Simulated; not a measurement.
# SrMnFeBiO6: the cost of one run

Program: an electronic-structure code. Level of theory: DFT PBE+U, scalar-relativistic, plane waves, PAW. These are calculated values, not measurements.

## Step 1: The system as given

Symmetry: R3, No. 146, trigonal system. The conventional cell has a = 5.496 Å, b = 5.496 Å, c = 13.208 Å, α = 90.00°, β = 90.00°, γ = 120.00°. Sr (site symmetry 3) has 9 O at 2.48 to 2.75 Å as nearest neighbours. Mn (site symmetry 3) is surrounded by 6 O at 1.92 to 1.95 Å. Fe (site symmetry 3) is surrounded by 6 O at 1.98 to 1.99 Å. Bi (site symmetry 3) has 9 O at 2.38 to 2.75 Å as nearest neighbours. O (site symmetry 1) has 1 Mn at 1.92 Å and 1 Fe at 1.98 Å and 1 Sr at 2.48 Å and 2 Bi at 2.71 to 2.75 Å as nearest neighbours. Around O (site symmetry 1) lie 1 Mn at 1.95 Å and 1 Fe at 1.99 Å and 1 Bi at 2.38 Å and 2 Sr at 2.72 to 2.75 Å.

Structure file:

```
Sr Mn Fe Bi O
1.0
     2.74781    1.58645    4.40282
    -2.74781    1.58645    4.40282
     0.00000   -3.17289    4.40282
Sr Mn Fe Bi O
1 1 1 1 6
Direct
  0.24946 0.24946 0.24946
  0.99924 0.99924 0.99924
  0.49988 0.49988 0.49988
  0.75123 0.75123 0.75123
  0.80168 0.70482 0.24535
  0.24535 0.80168 0.70482
  0.70482 0.24535 0.80168
  0.75463 0.18045 0.31326
  0.31326 0.75463 0.18045
  0.18045 0.31326 0.75463
```

The structure comes from the Materials Project (structure only).

## Step 2: The base run

input.yaml reads:

```yaml
crystal:
  lattice:
    - [2.7478069381, 1.5864470754, 4.4028224211]
    - [-2.7478069381, 1.5864470754, 4.4028224211]
    - [0.0, -3.1728941508, 4.4028224211]
  atoms:
    - { symbol: Sr, position: [0.249455, 0.249455, 0.249455] }
    - { symbol: Mn, position: [0.999237, 0.999237, 0.999237], spin: 4.0 }
    - { symbol: Fe, position: [0.499876, 0.499876, 0.499876], spin: 4.0 }
    - { symbol: Bi, position: [0.751231, 0.751231, 0.751231] }
    - { symbol: O, position: [0.801681, 0.704822, 0.245346] }
    - { symbol: O, position: [0.245346, 0.801681, 0.704822] }
    - { symbol: O, position: [0.704822, 0.245346, 0.801681] }
    - { symbol: O, position: [0.754635, 0.180453, 0.313264] }
    - { symbol: O, position: [0.313264, 0.754635, 0.180453] }
    - { symbol: O, position: [0.180453, 0.313264, 0.754635] }
magnetization:
  spin_polarized: true
basis:
  ecutwfc: 420
  fft_grid_basis: typed
kpoints:
  mp_grid: { grid: [6, 6, 6] }
hamiltonian:
  xc: pbe
  hubbard:
    sites:
      - { species: Mn, l: d, u_eff: 3.9 }
      - { species: Fe, l: d, u_eff: 5.3 }
  pseudopotentials: { kind: paw }
scf:
  occupations: { method: gaussian, width: 0.05 }
output:
  forces: true
  stress: true
  eigenvalues: true
  bader: true
  write_density: true
  volumetric_format: npy
  populations: true
  elf: true
```

The run is started by

```console
dft run input.yaml --threads 2 --pin off --max-ram 4096MiB --backend cpu --events-out ev --progress --plain --runs-dir out
```

Q: Estimate wall time and peak memory on 2 threads of Arm Neoverse N1, shared host.

About 3.2 min, with a peak of 0.83 GiB.
